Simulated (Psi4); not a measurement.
# B2PLYP/def2-SVP (core potential, density fitting for correlation) run of CI4 (tetraiodomethane), part 2 of 2

Psi4 1.11. Earlier steps stand in the parts before.

### 3 The distorted shape at the same level

job.inp reads:

```
memory 2.2 GB

molecule mol {
  0 1
  I     -2.329676     1.029915     1.882450
  C     -1.329026     1.089715    -0.017800
  I      1.661290    -1.362150     0.022250
  I     -2.702186     0.519195    -1.568530
  I     -0.616496     3.082175    -0.389570
  symmetry c1
  no_reorient
  no_com
}

set {
  basis                def2-SVP
  reference            rks
  puream               true
  e_convergence        1e-09
  d_convergence        1e-08
  scf_type             pk
  dft_radial_points    99
  dft_spherical_points 590
  num_frozen_docc      17
}

result, w = energy('b2plyp', return_wfn=True)
```

Started as:

```
$ psi4 job.inp job.out -n 1
```

job.out:

```text
Psi4 1.11 release

   => Loading Basis Set <=

    Name: DEF2-SVP
    Role: ORBITAL
    Keyword: BASIS

    !!!  WARNING: ECP capability is in beta. Please check occupations closely.  !!!

         ---------------------------------------------------------
                                   SCF
                              RKS Reference
                        1 Threads,   2098 MiB Core
         ---------------------------------------------------------

  ==> Geometry <==

    Molecular point group: c1
    Full point group: C1

    Geometry (in Angstrom), charge = 0, multiplicity = 1:

       Center              X                  Y                   Z               Mass
    ------------   -----------------  -----------------  -----------------  -----------------
         I           -2.329676000000     1.029915000000     1.882450000000   126.904471900000
         C           -1.329026000000     1.089715000000    -0.017800000000    12.000000000000
         I            1.661290000000    -1.362150000000     0.022250000000   126.904471900000
         I           -2.702186000000     0.519195000000    -1.568530000000   126.904471900000
         I           -0.616496000000     3.082175000000    -0.389570000000   126.904471900000

  Running in c1 symmetry.

  Rotational constants: A =      0.01079  B =      0.00461  C =      0.00461 [cm^-1]
  Rotational constants: A =    323.53562  B =    138.10494  C =    138.10470 [MHz]
  Nuclear repulsion =  612.179080083843246

  Charge       = 0
  Multiplicity = 1
  Electrons    = 106
  Nalpha       = 53
  Nbeta        = 53

  ==> Algorithm <==

  SCF Algorithm Type is PK.
  DIIS enabled.
  MOM disabled.
  Fractional occupation disabled.
  Guess Type is SAD.
  Energy threshold   = 1.00e-09
  Density threshold  = 1.00e-08
  Integral threshold = 1.00e-12

  ==> Primary Basis <==

  Basis Set: DEF2-SVP
    Blend: DEF2-SVP
    Number of shells: 46
    Number of basis functions: 118
    Number of Cartesian functions: 127
    Spherical Harmonics?: true
    Max angular momentum: 2

  Core potential: DEF2-SVP
    Number of shells: 16
    Number of ECP primitives: 116
    Number of ECP core electrons: 112
    Max angular momentum: 3

  ==> DFT Potential <==

   => LibXC <=

    Version 7.1.2

   => Composite Functional: B2PLYP <=

    B2PLYP Double Hybrid Exchange-Correlation Functional

    Deriv               =              1
    GGA                 =           TRUE
    Meta                =          FALSE

    Exchange Hybrid     =           TRUE
    MP2 Hybrid          =           TRUE

   => Exchange Functionals <=

    0.4700     XC_GGA_X_B88

   => Exact (HF) Exchange <=

    0.5300               HF

   => Correlation Functionals <=

    0.7300     XC_GGA_C_LYP

   => MP2 Correlation <=

    0.2700       MP2

   => LibXC Density Thresholds  <==

    XC_GGA_C_LYP:  1.00E-14
    XC_GGA_X_B88:  1.00E-15

   => Molecular Quadrature <=

    Radial Scheme          =       TREUTLER
    Pruning Scheme         =           NONE
    Nuclear Scheme         =       TREUTLER

    Blocking Scheme        =         OCTREE
    BS radius alpha        =              1
    Pruning alpha          =              1
    Radial Points          =             99
    Spherical Points       =            590
    Total Points           =         256532
    Total Blocks           =           1973
    Max Points             =            256
    Max Functions          =            105
    Weights Tolerance      =       1.00E-15

  ==> Integral Setup <==

  Using in-core PK algorithm.
   Calculation information:
      Number of atoms:                   5
      Number of AO shells:              46
      Number of primitives:            104
      Number of atomic orbitals:       127
      Number of basis functions:       118

      Integral cutoff                 1.00e-12
      Number of threads:                 1

  Performing in-core PK
  Using 49301462 doubles for integral storage.
  We computed 414366 shell quartets total.
  Whereas there are 584821 unique shell quartets.

  ==> DiskJK: Disk-Based J/K Matrices <==

    J tasked:                  Yes
    K tasked:                  Yes
    wK tasked:                  No
    Memory [MiB]:             1479
    Schwarz Cutoff:          1E-12

  Cached 16.7% of DFT collocation blocks in 0.091 [GiB].

  Minimum eigenvalue in the overlap matrix is 1.4934514087E-02.
  Reciprocal condition number of the overlap matrix is 3.7852423097E-03.
    Using symmetric orthogonalization.

  ==> Pre-Iterations <==

  SCF Guess: Superposition of Atomic Densities via on-the-fly atomic UHF (no occupation information).

   -------------------------
    Irrep   Nso     Nmo
   -------------------------
     A        118     118
   -------------------------
    Total     118     118
   -------------------------

  ==> Iterations <==

                        Total Energy        Delta E     RMS |[F,P]|

   @RKS iter SAD: -1214.88428453677034   -1.21488e+03   0.00000e+00
   @RKS iter   1: -1226.94178064086782   -1.20575e+01   6.23573e-03 ADIIS/DIIS
   @RKS iter   2: -1225.22541307463143    1.71637e+00   9.33149e-03 ADIIS/DIIS
   @RKS iter   3: -1227.02866517673624   -1.80325e+00   5.26992e-03 ADIIS/DIIS
   @RKS iter   4: -1227.25365910994788   -2.24994e-01   1.96881e-03 ADIIS/DIIS
   @RKS iter   5: -1227.33924820191305   -8.55891e-02   9.90287e-04 ADIIS/DIIS
   @RKS iter   6: -1227.33407792082539    5.17028e-03   1.08481e-03 ADIIS/DIIS
   @RKS iter   7: -1227.34189829269781   -7.82037e-03   7.32800e-04 ADIIS/DIIS
   @RKS iter   8: -1227.34867552812557   -6.77724e-03   2.07614e-04 ADIIS/DIIS
   @RKS iter   9: -1227.34928279335986   -6.07265e-04   3.50303e-05 DIIS
   @RKS iter  10: -1227.34929378620109   -1.09928e-05   1.81697e-05 DIIS
   @RKS iter  11: -1227.34929751312075   -3.72692e-06   7.59899e-06 DIIS
   @RKS iter  12: -1227.34929839951610   -8.86395e-07   8.99032e-07 DIIS
   @RKS iter  13: -1227.34929844496833   -4.54522e-08   5.26543e-07 DIIS
   @RKS iter  14: -1227.34929848205002   -3.70817e-08   3.28530e-07 DIIS
   @RKS iter  15: -1227.34929853216022   -5.01102e-08   1.62833e-07 DIIS
   @RKS iter  16: -1227.34929854304642   -1.08862e-08   8.25905e-08 DIIS
   @RKS iter  17: -1227.34929854364805   -6.01631e-10   3.31569e-08 DIIS
   @RKS iter  18: -1227.34929854367783   -2.97860e-11   6.63203e-09 DIIS
  Energy and wave function converged.

  ==> Post-Iterations <==

   Electrons on quadrature grid:
      Ntotal   =  106.0000002008 ; deviation = 2.008e-07

    Orbital Energies [Eh]
    ---------------------

    Doubly Occupied:

       1A    -10.820909     2A     -7.263801     3A     -7.263801
       4A     -7.263799     5A     -7.181293     6A     -5.221659
       7A     -5.221658     8A     -5.221655     9A     -5.206326
      10A     -5.206326    11A     -5.206322    12A     -5.204492
      13A     -5.204489    14A     -5.204489    15A     -5.137732
      16A     -5.123367    17A     -5.123367    18A     -2.123672
      19A     -2.123490    20A     -2.123490    21A     -2.118691
      22A     -2.118607    23A     -2.118607    24A     -2.117058
      25A     -2.117057    26A     -2.116948    27A     -2.103031
      28A     -2.103031    29A     -2.103013    30A     -2.102972
      31A     -2.102965    32A     -2.102965    33A     -2.038356
      34A     -2.034093    35A     -2.034093    36A     -2.021148
      37A     -2.021148    38A     -0.920579    39A     -0.817887
      40A     -0.817886    41A     -0.718844    42A     -0.658257
      43A     -0.471526    44A     -0.471526    45A     -0.426504
      46A     -0.361686    47A     -0.361685    48A     -0.332306
      49A     -0.332306    50A     -0.320502    51A     -0.278002
      52A     -0.278002    53A     -0.265392

    Virtual:

      54A     -0.172265    55A     -0.068373    56A     -0.005362
      57A     -0.005361    58A      0.240026    59A      0.311761
      60A      0.311761    61A      0.333074    62A      0.356533
      63A      0.356533    64A      0.398312    65A      0.404744
      66A      0.404882    67A      0.404882    68A      0.419006
      69A      0.419006    70A      0.427676    71A      0.428784
      72A      0.433790    73A      0.433790    74A      0.441298
      75A      0.447987    76A      0.447987    77A      0.481316
      78A      0.501804    79A      0.501804    80A      0.503949
      81A      0.518460    82A      0.518460    83A      0.527919
      84A      0.535996    85A      0.535996    86A      0.544918
      87A      0.544918    88A      0.588288    89A      0.588289
      90A      0.666907    91A      0.672552    92A      0.791506
      93A      0.791507    94A      0.796148    95A      0.869769
      96A      0.869771    97A      0.986543    98A      1.776596
      99A      1.776596   100A      1.873069   101A      2.024705
     102A      2.024706   103A     18.695542   104A     18.763220
     105A     18.763221   106A     18.789024   107A     18.789025
     108A     18.851858   109A     18.851859   110A     18.875375
     111A     18.900672   112A     19.021093   113A     19.021097
     114A     19.171437   115A     55.880424   116A     55.952949
     117A     56.050067   118A     56.050068

    Final Occupation by Irrep:
              A
    DOCC [    53 ]
    NA   [    53 ]
    NB   [    53 ]

  @RKS Final Energy: -1227.34929854367783

   => Energetics <=

    Nuclear Repulsion Energy =            612.1790800838432460
    One-Electron Energy =               -3343.6441417209002793
    Two-Electron Energy =                1549.3747696455395726
    DFT Exchange-Correlation Energy =     -45.2590065521601588
    Empirical Dispersion Energy =           0.0000000000000000
    VV10 Nonlocal Energy =                  0.0000000000000000
    Total Energy =                      -1227.3492985436778326

Computation Completed

Properties will be evaluated at   0.000000,   0.000000,   0.000000 [a0]

Properties computed using the SCF density matrix

 Multipole Moments:

 ------------------------------------------------------------------------------------
     Multipole            Electronic (a.u.)      Nuclear  (a.u.)        Total (a.u.)
 ------------------------------------------------------------------------------------

 L = 1.  Multiply by 2.5417464519 to convert [e a0] to [Debye]
 Dipole X            :        201.6104879         -203.4306350           -1.8201471
 Dipole Y            :       -165.3074102          166.7998229            1.4924127
 Dipole Z            :          2.7002250           -2.7246071           -0.0243821
 Magnitude           :                                                    2.3538958

 ------------------------------------------------------------------------------------

	total time  =         13 seconds =       0.22 minutes

   => Loading Basis Set <=

    Name: (DEF2-SVP AUX)
    Role: RIFIT
    Keyword: DF_BASIS_MP2

	 --------------------------------------------------------
	                          DF-MP2
	      2nd-Order Density-Fitted Moller-Plesset Theory
	              RMP2 Wavefunction,   1 Threads

	 --------------------------------------------------------

   => Auxiliary Basis Set <=

  Basis Set: (DEF2-SVP AUX)
    Blend: DEF2-SVP-RI
    Number of shells: 136
    Number of basis functions: 504
    Number of Cartesian functions: 635
    Spherical Harmonics?: true
    Max angular momentum: 4

	 --------------------------------------------------------
	                 NBF =   118, NAUX =   504
	 --------------------------------------------------------
	   CLASS    FOCC     OCC    AOCC    AVIR     VIR    FVIR
	   PAIRS      17      53      36      65      65       0
	 --------------------------------------------------------

	-----------------------------------------------------------
	 ==================> DF-MP2 Energies <====================
	-----------------------------------------------------------
	 Reference Energy          =   -1227.3492985436778326 [Eh]
	 Singles Energy            =      -0.0000000000000000 [Eh]
	 Same-Spin Energy          =      -0.2507735384118878 [Eh]
	 Opposite-Spin Energy      =      -0.6153100177515070 [Eh]
	 Correlation Energy        =      -0.8660835561633948 [Eh]
	 Total Energy              =   -1228.2153820998412357 [Eh]
	-----------------------------------------------------------
	 ================> DF-SCS-MP2 Energies <==================
	-----------------------------------------------------------
	 SCS Same-Spin Scale       =       0.3333333333333333 [-]
	 SCS Opposite-Spin Scale   =       1.2000000000000000 [-]
	 SCS Same-Spin Energy      =      -0.0835911794706293 [Eh]
	 SCS Opposite-Spin Energy  =      -0.7383720213018083 [Eh]
	 SCS Correlation Energy    =      -0.8219632007724376 [Eh]
	 SCS Total Energy          =   -1228.1712617444502484 [Eh]
	-----------------------------------------------------------

    B2PLYP Energy Summary
    ---------------------
    DFT Reference Energy                  = -1227.3492985436778326
    Scaled MP2 Correlation                =    -0.2338425601641166
    @Final double-hybrid DFT total energy = -1227.5831411038418537

	total time  =          1 seconds =       0.02 minutes

    Psi4 run time: 0:00:13.95
```

Run time: 15 s. Hardware: 1 thread of Intel Xeon 6975P-C (Granite Rapids), shared host; peak memory 0.68 GiB.

### 4 Results

What follows sums up all 2 parts.

At B2PLYP/def2-SVP (core potential, density fitting for correlation), 17 core orbitals frozen:

| quantity | value |
| --- | --- |
| first shape: total energy | -1227.66202 Eh |
| first shape: HOMO energy (SCF part's orbitals) | -8.10 eV |
| first shape: LUMO energy (SCF part's orbitals) | -2.00 eV |
| first shape: HOMO–LUMO gap (SCF part's orbitals) | 6.10 eV |
| distorted shape: total energy | -1227.58314 Eh |
| distorted shape: HOMO energy (SCF part's orbitals) | -7.22 eV |
| distorted shape: LUMO energy (SCF part's orbitals) | -4.69 eV |
| distorted shape: HOMO–LUMO gap (SCF part's orbitals) | 2.53 eV |
| energy change with the C2–I3 bond stretched from 2.148 to 3.867 Å | 2.147 eV |

What this shows: One bond (distorted shape) is far stretched, which a spin-restricted single reference describes badly; perturbation theory on it can break down and give far too much correlation. With the C2–I3 bond stretched from 2.148 to 3.867 Å the energy rises by 2.15 eV (207 kJ/mol). The first shape isn't relaxed at this level, so the change isn't measured from a minimum. A restricted reference can't describe the breaking bond well at this length.
